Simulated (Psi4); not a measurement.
# PBE0/cc-pVDZ run of CH2FNOSi (SMILES O=C=N[SiH2]F)

What is the vertical ionisation energy of CH2FNOSi at PBE0/cc-pVDZ? 

Program for the calculation: Psi4 1.11.

2 further runs of the same task are left out: 2 set aside as unsound or not needed.

## Step 1: The molecule

CH2FNOSi has 7 atoms, charge 0, and is taken as a singlet. As SMILES, `O=C=N[SiH2]F`. The shape is that of a PBE0-D4/def2-TZVP optimisation. This is one conformer, not always the lowest.

Bond lengths: O1–C2 1.162 Å, C2–N3 1.195 Å, N3–Si4 1.694 Å, Si4–F5 1.591 Å, Si4–H6 1.475 Å, Si4–H7 1.475 Å. Angles: O1–C2–N3 178.4°, C2–N3–Si4 166.0°, N3–Si4–F5 109.2°, N3–Si4–H6 109.0°, N3–Si4–H7 109.0°, F5–Si4–H6 108.2°, F5–Si4–H7 108.2°, H6–Si4–H7 113.2°.

## Step 2: Energy and forces at PBE0/cc-pVDZ

Input file calc.inp:

```
memory 2.2 GB

molecule geom {
  0 1
  O     -0.573800    -2.908000    -0.552000
  C     -0.306900    -1.816900    -0.256100
  N     -0.019000    -0.706200     0.076100
  Si     0.212100     0.968300     0.188900
  F     -0.420200     1.671000    -1.091000
  H     -0.490300     1.470300     1.384800
  H      1.659300     1.253600     0.203700
  symmetry c1
}

set basis cc-pVDZ
set puream true
set e_convergence 1e-09
set d_convergence 1e-08
set scf_type pk
set dft_radial_points 99
set dft_spherical_points 590

e_tot, wfn = gradient("pbe0", return_wfn=True)
oeprop(wfn, "WIBERG_LOWDIN_INDICES", "DIPOLE", "MAYER_INDICES")
print_variables()
```

The run is started by

```bash
$ psi4 -i calc.inp -o calc.out -n 1
```

calc.out:

```text
[...]
  Running in c1 symmetry.
[...]
  Nuclear repulsion =  204.922898825379804
[...]
  Multiplicity = 1
[...]
  Nalpha       = 23
  Nbeta        = 23
[...]
    Number of basis functions: 84
[...]
   @RKS iter   1:  -558.13305733284596   -3.66576e-01   8.25641e-03 ADIIS/DIIS
[...]
   @RKS iter  11:  -558.31552471227224   -5.00222e-12   5.33804e-09 DIIS
[...]
    Orbital Energies [Eh]
    ---------------------
    Doubly Occupied:
       1A    -66.346815     2A    -24.782283     3A    -19.276181
       4A    -14.419556     5A    -10.388596     6A     -5.411022
       7A     -3.747740     8A     -3.745003     9A     -3.742531
      10A     -1.231332    11A     -1.152388    12A     -0.977812
      13A     -0.663978    14A     -0.543145    15A     -0.523688
      16A     -0.498152    17A     -0.496500    18A     -0.470407
      19A     -0.470037    20A     -0.425379    21A     -0.380146
      22A     -0.335726    23A     -0.320133
[...]
  @RKS Final Energy:  -558.31552471227224
   => Energetics <=
    Nuclear Repulsion Energy =            204.9228988253798036
    One-Electron Energy =               -1177.3694988459394608
    Two-Electron Energy =                 454.0724821525715811
    DFT Exchange-Correlation Energy =     -39.9414068442841526
    Empirical Dispersion Energy =           0.0000000000000000
    VV10 Nonlocal Energy =                  0.0000000000000000
    Total Energy =                       -558.3155247122723495
[...]
  -Total Gradient:
     Atom            X                  Y                   Z
    ------   -----------------  -----------------  -----------------
       1        0.003241525403     0.013758032765     0.003496133574
       2        0.001087763528     0.002738986655     0.001540660404
       3       -0.002246445186    -0.001305392197    -0.004050058998
       4       -0.014302438668     0.003771761193    -0.026626065798
       5        0.014565450815    -0.016393463737     0.029515762917
       6        0.002425524600    -0.001649415154    -0.003956271773
       7       -0.004798904203    -0.000915720903     0.000031424316
[...]
 Multipole Moments:
 ------------------------------------------------------------------------------------
     Multipole            Electronic (a.u.)      Nuclear  (a.u.)        Total (a.u.)
 ------------------------------------------------------------------------------------
 L = 1.  Multiply by 2.5417464519 to convert [e a0] to [Debye]
 Dipole X            :         -1.3467666            1.6411834            0.2944168
 Dipole Y            :         -0.8048300            1.1609442            0.3561141
 Dipole Z            :         -2.3068613            2.7787097            0.4718484
 Magnitude           :                                                    0.6604086
[...]
```

Run time: 46 s. Hardware: 1 thread of Intel Xeon Platinum 8259CL at 2.50GHz (Skylake/Cascade Lake), shared host; peak memory 1.2 GiB.

## Step 3: The doublet cation at the same level

Input file calc.py:

```python
import psi4

psi4.set_memory(2200000000)
psi4.set_num_threads(1)
psi4.core.set_output_file('psi4.out', False)

geom = psi4.geometry("""
1 2
O     -1.08432485    -5.49532357    -1.04312882
C     -0.57995695    -3.43344340    -0.48395886
N     -0.03590480    -1.33452459     0.14380816
Si     0.40081091     1.82982181     0.35696926
F     -0.79406292     3.15773235    -2.06169120
H     -0.92653272     2.77846432     2.61689274
H      3.13562256     2.36896067     0.38493721
units au
symmetry c1
""")

options = {'basis': 'cc-pVDZ', 'reference': 'uks', 'puream': True, 'e_convergence': 1e-09, 'd_convergence': 1e-08, 'scf_type': 'pk', 'dft_radial_points': 99, 'dft_spherical_points': 590, 'maxiter': 100}
psi4.set_options(options)

E, wfn = psi4.gradient("pbe0", return_wfn=True)
psi4.oeprop(wfn, "WIBERG_LOWDIN_INDICES", "MULLIKEN_CHARGES", "MAYER_INDICES")
print('gradient / Eh bohr^-1')
print(E.np.round(6))
print(f'energy = {wfn.energy():.10f} Eh')
for k, v in sorted(psi4.core.scalar_variables().items()):
    print(f'{k:45s} {v:18.10f}')
```

The run is started by

```bash
$ python calc.py
```

psi4.out, cut to the lines that bear on the results:

```text
[...]
  Running in c1 symmetry.
[...]
  Nuclear repulsion =  204.922898997471236
[...]
  Multiplicity = 2
[...]
  Nalpha       = 23
  Nbeta        = 22
[...]
    Number of basis functions: 84
[...]
   @UKS iter   1:  -557.74823569564933    1.82452e-02   7.31801e-03 DIIS/ADIIS
[...]
   @UKS iter  18:  -557.91125649853234   -1.78488e-11   8.92169e-09 DIIS
[...]
   @S^2 Observed:                7.664634659E-01
[...]
  @UKS Final Energy:  -557.91125649853234
   => Energetics <=
    Nuclear Repulsion Energy =            204.9228989974712363
    One-Electron Energy =               -1165.9650397108250672
    Two-Electron Energy =                 442.7727236545320011
    DFT Exchange-Correlation Energy =     -39.6418394397105729
    Empirical Dispersion Energy =           0.0000000000000000
    VV10 Nonlocal Energy =                  0.0000000000000000
    Total Energy =                       -557.9112564985323388
[...]
 Multipole Moments:
 ------------------------------------------------------------------------------------
     Multipole            Electronic (a.u.)      Nuclear  (a.u.)        Total (a.u.)
 ------------------------------------------------------------------------------------
 L = 1.  Multiply by 2.5417464519 to convert [e a0] to [Debye]
 Dipole X            :         -1.0555642            1.6411834            0.5856192
 Dipole Y            :         -1.2720646            1.1609442           -0.1111204
 Dipole Z            :         -1.6936145            2.7787097            1.0850952
 Magnitude           :                                                    1.2380344
[...]
  -Total Gradient:
     Atom            X                  Y                   Z
    ------   -----------------  -----------------  -----------------
       1       -0.002570343244    -0.010184411703    -0.002874675044
       2        0.014834114604     0.058298160989     0.016673803874
       3       -0.010649386893    -0.019521756172    -0.015877605904
       4       -0.000923399077    -0.026295756103     0.002800325810
       5        0.007939700293    -0.007169309792     0.015817754747
       6        0.005360003023     0.001435911698    -0.013618504819
       7       -0.014018486650     0.003442923671    -0.002970204326
[...]
  Mulliken Charges: (a.u.)
   Center  Symbol    Alpha    Beta     Spin     Total
       1     O     4.13464  3.80058  0.33405  0.06478
       2     C     2.70913  2.83056 -0.12143  0.46031
[...]
```

On the terminal:

```text
gradient / Eh bohr^-1
[[-0.00257  -0.010184 -0.002875]
 [ 0.014834  0.058298  0.016674]
 [-0.010649 -0.019522 -0.015878]
 [-0.000923 -0.026296  0.0028  ]
 [ 0.00794  -0.007169  0.015818]
 [ 0.00536   0.001436 -0.013619]
 [-0.014018  0.003443 -0.00297 ]]
energy = -557.9112564985 Eh
CURRENT ENERGY                                   -557.9112564985
CURRENT REFERENCE ENERGY                         -557.9112564985
DD SOLVATION ENERGY                                 0.0000000000
DFT FUNCTIONAL TOTAL ENERGY                      -557.9112564985
DFT TOTAL ENERGY                                 -557.9112564985
DFT VV10 ENERGY                                     0.0000000000
DFT XC ENERGY                                     -39.6418394397
GRID ELECTRONS ALPHA                               22.9999993162
GRID ELECTRONS BETA                                21.9999993343
GRID ELECTRONS TOTAL                               44.9999986505
NUCLEAR REPULSION ENERGY                          204.9228989975
ONE-ELECTRON ENERGY                             -1165.9650397108
PCM POLARIZATION ENERGY                             0.0000000000
PE ENERGY                                           0.0000000000
SCF ITERATION ENERGY                             -557.9112564985
SCF ITERATIONS                                     18.0000000000
SCF TOTAL ENERGY                                 -557.9112564985
TWO-ELECTRON ENERGY                               442.7727236545
XC GRID RADIAL POINTS                              99.0000000000
XC GRID SPHERICAL POINTS                          590.0000000000
XC GRID TOTAL POINTS                           389767.0000000000
```

Run time: 65 s. Hardware: 1 thread of Intel Xeon Platinum 8259CL at 2.50GHz (Skylake/Cascade Lake), shared host; peak memory 1.2 GiB.

## Step 4: Summary of results

Level: PBE0/cc-pVDZ.

| quantity | value |
| --- | --- |
| singlet CH2FNOSi: total energy | -558.31552 Eh |
| singlet CH2FNOSi: dipole moment | 1.68 D |
| singlet CH2FNOSi: HOMO energy | -8.71 eV |
| singlet CH2FNOSi: LUMO energy | 0.05 eV |
| singlet CH2FNOSi: HOMO–LUMO gap | 8.76 eV |
| singlet CH2FNOSi: largest force on an atom | 1.891 eV/Å |
| doublet cation: total energy | -557.91126 Eh |
| doublet cation: HOMO energy (highest over α and β) | -15.99 eV |
| doublet cation: LUMO energy (lowest over α and β) | -13.27 eV |
| doublet cation: ⟨S²⟩ | 0.766 |
| doublet cation: largest force on an atom | 3.210 eV/Å |
| vertical ionisation energy (to the doublet cation) | 11.001 eV |

What this shows: Removing an electron at fixed nuclei costs 11.00 eV (1061 kJ/mol). The largest force (singlet CH2FNOSi) is 1.89 eV/Å: the shape isn't a stationary point for this species at this level. The negative HOMO energy of the first species, 8.71 eV, lies 2.29 eV below that difference.
